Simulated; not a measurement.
# C2H6BNO: single point in a Gaussian basis from a Python script

Wanted for C2H6BNO: a single point in a Gaussian basis. SMILES: BNC(C)=O.

Program: an electronic-structure code through its Python package. Level of theory: MP2/def2-SVPD. These are calculated values, not measurements.

## (1) The structure

Bond lengths: B1–N2 1.491 Å, N2–C3 1.409 Å, C3–C4 1.500 Å, C3–O5 1.283 Å, B1–H6 1.239 Å, B1–H7 1.192 Å, N2–H8 1.003 Å, C4–H9 1.097 Å, C4–H10 1.164 Å, C4–H11 1.030 Å. Angles (14 of 15 angles, heavy atoms first): B1–N2–C3 121.8°, N2–C3–C4 124.4°, N2–C3–O5 121.4°, C4–C3–O5 114.2°, B1–N2–H8 120.4°, C3–N2–H8 117.8°, N2–B1–H6 119.3°, N2–B1–H7 124.2°, C3–C4–H9 105.3°, C3–C4–H10 105.4°, C3–C4–H11 115.4°, H6–B1–H7 116.2°, H9–C4–H10 105.8°, H9–C4–H11 114.6°.

The script holds or builds the structure itself.

## (2) The code

Input file run_energy.py:

```python
"""Single point of C2H6BNO."""

from dataclasses import dataclass
from pathlib import Path

import dft as az
from ase import Atoms
import numpy as np


@dataclass(frozen=True)
class RunConfig:
    basis_set: str = "def2-SVPD"
    method: str = "mp2"


opts = RunConfig()

atoms = Atoms(["B", "N", "C", "C", "O", "H", "H", "H", "H", "H", "H"], positions=[
    (-0.9813, 1.4685, 1.1556),
    (-0.7394, 0.2894, 0.2763),
    (0.5586, -0.0832, -0.1255),
    (0.8736, -1.2819, -0.9697),
    (1.588, 0.5992, 0.2234),
    (-2.1449, 1.7909, 1.4317),
    (-0.126, 2.2061, 1.536),
    (-1.5074, -0.2687, -0.0458),
    (0.4084, -1.0803, -1.9425),
    (0.2655, -2.1578, -0.5024),
    (1.8701, -1.5391, -1.0165),
])
geometry = az.Crystal.molecule_from_ase(atoms)

job = geometry.calculation().basis(gaussian=opts.basis_set).correlation(opts.method).forces().orbitals()
outcome = job.run(threads=1, runs_dir="runs")
data = outcome.report

print(f"E = {data['free_energy_ev']:.6f} eV = {data['free_energy_ev'] / 27.211386246:.7f} Ha")
print("converged:", data["converged"], " doubts:", data["published_state_doubts"] or "none")

print("correlation energy", round(data["free_energy_ev"] - data["reference_energy_ev"], 5), "eV")
cluster = data["correlation"].get("coupled_cluster")
if cluster:
    print("cycles", cluster["cycles"], " T1 diagnostic", round(cluster["t1_diagnostic"], 4), " largest double", round(cluster["largest_double"], 4))

symbols = [site.symbol for site in geometry.cartesian_sites]
forces = np.array(data["forces_ev_ang"])
print("largest force", round(float(np.linalg.norm(forces, axis=1).max()), 4), "eV/A, rms", round(float(np.sqrt((forces ** 2).mean())), 4))

charges = data["charge_distribution"]
print("dipole moment", round(4.803205 * float(np.linalg.norm(charges["dipole_moment_e_ang"])), 3), "D")
print("Mulliken:", [(s, round(q, 3)) for s, q in zip(symbols, charges["mulliken_charges_e"])])

lines = Path(data["orbitals_path"]).read_text().splitlines()
field_of = lambda key: [line.split("=")[1].strip() for line in lines if line.startswith(key)]
orbitals = [(27.211386 * float(e), s, float(n)) for e, s, n in zip(field_of("Ene="), field_of("Spin="), field_of("Occup="))]
homo = max(e for e, _, n in orbitals if n > 0.5)
lumo = min(e for e, _, n in orbitals if n < 0.5)
print(f"HOMO {homo:.3f} eV, LUMO {lumo:.3f} eV, gap {lumo - homo:.3f} eV")
```

## (3) What the engine is handed

The package turns the script's settings into the engine's input:

```yaml
crystal:
  periodic: [false, false, false]
  atoms:
    - { symbol: B, position_ang: [-0.9813, 1.4685, 1.1556] }
    - { symbol: "N", position_ang: [-0.7394, 0.2894, 0.2763] }
    - { symbol: C, position_ang: [0.5586, -0.0832, -0.1255] }
    - { symbol: C, position_ang: [0.8736, -1.2819, -0.9697] }
    - { symbol: O, position_ang: [1.588, 0.5992, 0.2234] }
    - { symbol: H, position_ang: [-2.1449, 1.7909, 1.4317] }
    - { symbol: H, position_ang: [-0.126, 2.2061, 1.536] }
    - { symbol: H, position_ang: [-1.5074, -0.2687, -0.0458] }
    - { symbol: H, position_ang: [0.4084, -1.0803, -1.9425] }
    - { symbol: H, position_ang: [0.2655, -2.1578, -0.5024] }
    - { symbol: H, position_ang: [1.8701, -1.5391, -1.0165] }
basis:
  gaussian:
    orbitals: def2-SVPD
correlation:
  method: mp2
output:
  orbitals: {}
  forces: true
```

## (4) The run

Launch:

```sh
$ python run_energy.py
```

Standard output:

```text
E = -6362.522676 eV = -233.8183957 Ha
converged: True  doubts: none
correlation energy -20.14791 eV
largest force 5.7429 eV/A, rms 1.6664
dipole moment 3.84 D
Mulliken: [('B', -0.155), ('N', -0.239), ('C', 0.281), ('C', 0.336), ('O', -0.602), ('H', 0.106), ('H', 0.168), ('H', -0.083), ('H', 0.112), ('H', 0.234), ('H', -0.156)]
HOMO -11.609 eV, LUMO 1.975 eV, gap 13.584 eV
```

It took 13 s on 1 thread of Arm Neoverse V2, shared host; peak memory 0.58 GiB.

Lines on the test bed's own set-up are left out of the output.

A comment line of the script is reworded here; the code is as run.

## (5) The run's own record

From the engine's report, whether the script printed it or not:

| item | value |
| --- | --- |
| SCF cycles in all | 18 |
| orbitals (without the frozen core) | 146 |
| total energy (eV) | -6362.52268 |

## (6) Pictures from the orbitals

Orbitals, density, ELF and potential are computed afterwards from the orbital file.

Frontier orbitals at MP2/def2-SVPD, with the share of their density that lies nearest to each atom:

```
orbital  energy (eV)                                   lies on
 HOMO-1       -11.63                           O5 72 %; C4 8 %
   HOMO       -11.61                  O5 49 %; N2 33 %; C3 7 %
   LUMO         1.98  H6, H8 about 24 % each; H7 12 %; H10 9 %
```

ELF in a plane through or near 9 of the atoms.

Ten even steps from ' ' (0.00) to '@' (1.00):
```
                                                        
                                                        
                                                        
                    ..--------::                        
                    ==**######**::    ++**==            
            ..::    ==%%%%==%%%%--  ##@@@@@@**..        
          ==@@@@##  ..**##++%%%%..::@@@@@@@@##::        
        ::##@@@@@@**..::##%%##--  ==@@@@@@@@++..        
        ::##@@@@@@%%****::----....--**%%@@**..          
          --##@@##====@@==..##******::--++++--::        
            ::====----%%++##%%..++%%::==@@@@@@%%++      
              ::****++::..==**==--##--%%@@@@@@@@@@..    
              ::++**==    ==%%@@##--::%%@@@@@@@@%%..    
              ..--==::    ##@@@@@@..  **@@@@@@@@**      
                ....      **@@@@%%..  ::@@@@@@**..      
                          ..--++::      ....            
                                                        
                                                        
                                                        
                                                        
```
The map spans 11.3 Å across and 8.6 Å up, centred on the molecule. Atoms in the plane (x, y in Å): B1 (2.1, 0.1), N2 (0.7, -0.5), C3 (-0.4, 0.4), C4 (-1.8, 0.0), O5 (-0.2, 1.7), H6 (3.1, -0.8), H7 (2.4, 1.2), H8 (0.5, -1.4), H11 (-2.5, 0.7).

On the surface of density 0.002 e/bohr³ the electrostatic potential runs from -2.24 V near O5 to 2.37 V near H8.

## (7) Outcome

```
                                       quantity          value
                                   total energy  -6362.5227 eV
                                  largest force     5.743 eV/Å
                                  dipole moment         3.84 D
HOMO-LUMO gap of the mean field (MP2/def2-SVPD)       13.58 eV
```

Forces reach 5.74 eV/Å, so the atoms aren't at rest. What to keep in mind:
- The geometry is a force-field or estimated start, not a minimum of this method, and the basis set is short of its limit.
- Levels such as HOMO and LUMO are orbital energies: in Hartree-Fock the gap is too wide and the LUMO hangs on the basis.
- Inner cores stay frozen, so this is valence correlation.
- Mulliken charges are unreliable in a basis with diffuse functions.
